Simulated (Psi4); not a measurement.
**BrF (bromine fluoride) at BP86/def2-TZVP (sweep point 3)**

Aim: a geometry optimisation of BrF (bromine fluoride). 

The results are computed with Psi4 1.11.

## 1. The structure to begin with

BrF has 2 atoms, charge 0, and is taken as a singlet. SMILES: `FBr`. The coordinates come from a PBE0-D4/def2-TZVP relaxation. The run starts from this shape.

Bond lengths: F1–Br2 1.754 Å.

## 2. A geometry optimisation at BP86/def2-TZVP (sweep point 3)

The input, input.dat:

```
memory 1.6 GB

molecule {
  0 1
  F      0.00000000     0.00000000     0.04386054
  Br     0.00000000     0.00000000     3.35753310
  units bohr
  symmetry c1
}

set puream true
set scf_type pk
set dft_radial_points 99
set dft_spherical_points 590
set g_convergence gau_tight
set geom_maxiter 50

energy_value, wavefunction = optimize('bp86/def2-TZVP', return_wfn=True)
```

On the command line:

```console
$ psi4 input.dat output.dat -n 1
```

output.dat:

```text
Psi4 1.11 release

gradient() will perform analytic gradient computation.

   => Loading Basis Set <=

    Name: DEF2-TZVP
    Role: ORBITAL
    Keyword: BASIS

         ---------------------------------------------------------
                                   SCF
                              RKS Reference
                        1 Threads,   1525 MiB Core
         ---------------------------------------------------------

  ==> Geometry <==

    Molecular point group: c1
    Full point group: C_inf_v

    Geometry (in Bohr), charge = 0, multiplicity = 1:

       Center              X                  Y                   Z               Mass
    ------------   -----------------  -----------------  -----------------  -----------------
         F            0.000000000000     0.000000000000    -2.670733602333    18.998403162730
         BR           0.000000000000     0.000000000000     0.642938957667    78.918337600000

  Running in c1 symmetry.

  Rotational constants: A = ************  B =      0.35804  C =      0.35804 [cm^-1]
  Rotational constants: A = ************  B =  10733.90314  C =  10733.90314 [MHz]
  Nuclear repulsion =   95.060690003722030

  Charge       = 0
  Multiplicity = 1
  Electrons    = 44
  Nalpha       = 22
  Nbeta        = 22

  ==> Algorithm <==

[... 116 lines left out ...]
   @RKS iter   2: -2673.91608593208502    2.08908e-02   2.03717e-02 DIIS/ADIIS
[... 47 lines left out ...]
    Nuclear Repulsion Energy =             95.0606900037220299
[... 117 lines left out ...]
	Measures of convergence in internal coordinates in au.
[... 143 lines left out ...]
   @RKS iter   7: -2674.25657776032813   -5.43423e-10   8.78498e-08 DIIS
[... 25 lines left out ...]
    Total Energy =                      -2674.2565777603526840
[... 199 lines left out ...]
   @RKS iter   1: -2674.25658400424527   -1.45993e-03   2.89674e-05 DIIS
[... 25 lines left out ...]
    One-Electron Energy =               -3905.4922087772442865
[... 102 lines left out ...]
	   Step    Total Energy     Delta E     Max Force     RMS Force      Max Disp      RMS Disp
[... 103 lines left out ...]
  @RKS Final Energy: -2674.25658642235112
[... 100 lines left out ...]
	                                 ==> Convergence Check <==
[... 125 lines left out ...]
    Final Occupation by Irrep:
[... 72 lines left out ...]
    Weights Tolerance      =       1.00E-15
[... 33 lines left out ...]
	                                 ==> Convergence Check <==

	Measures of convergence in internal coordinates in au.

	Criteria marked as inactive (o), active & met (*), and active & unmet ( ).

	----------------------------------------------------------------------------------------------
	   Step    Total Energy     Delta E     Max Force     RMS Force      Max Disp      RMS Disp
	----------------------------------------------------------------------------------------------
	  Convergence Criteria              o    1.50e-05 *    1.00e-05 *    6.00e-05 *    4.00e-05 *
	----------------------------------------------------------------------------------------------
	     5   -2674.25658642   -1.89e-10 o    1.52e-06 *    1.52e-06 *    5.72e-06 *    5.72e-06 *  ~
	----------------------------------------------------------------------------------------------

Next Geometry in Ang
	Fragment 1 (Ang)

	    F   0.0000000000   0.0000000000  -1.4423083151
	   Br   0.0000000000   0.0000000000   0.3472151888

    Final optimized geometry and variables:
    Molecular point group: c1
    Full point group: C_inf_v

    Geometry (in Bohr), charge = 0, multiplicity = 1:

    F            0.000000000000     0.000000000000    -2.725564845769
    BR           0.000000000000     0.000000000000     0.656138755083

    Psi4 run time: 0:00:43.00

[set-up sections that repeat, and orbital energies of the middle runs, are left out above]
```

The script printed:

```text
Optimizer: Optimization complete!
```

It took 45 s on 1 thread of Intel Xeon Platinum 8259CL at 2.50GHz (Skylake/Cascade Lake), shared host; peak memory 0.57 GiB.

The path in brief:

```
step  energy from the first frame kept (eV)  largest force (eV/Å)
   0                                 0.0000                0.9286
   1                                -0.0160                0.1051
   2                                -0.0162                0.0095
   3                                -0.0162                0.0010
   4                                -0.0162                0.0002
```

After the run. Bond lengths: F1–Br2 1.790 Å.

## 3. Results

Level: BP86/def2-TZVP (sweep point 3).

```
               quantity           value
total energy at the end  -2674.25659 Eh
          dipole moment          1.36 D
            HOMO energy        -7.56 eV
            LUMO energy        -4.87 eV
          HOMO–LUMO gap         2.68 eV
            bond length         1.790 Å
```

At the final geometry: Bond lengths: F1–Br2 1.790 Å. The optimisation took 5 steps and changed the energy by -0.016 eV.
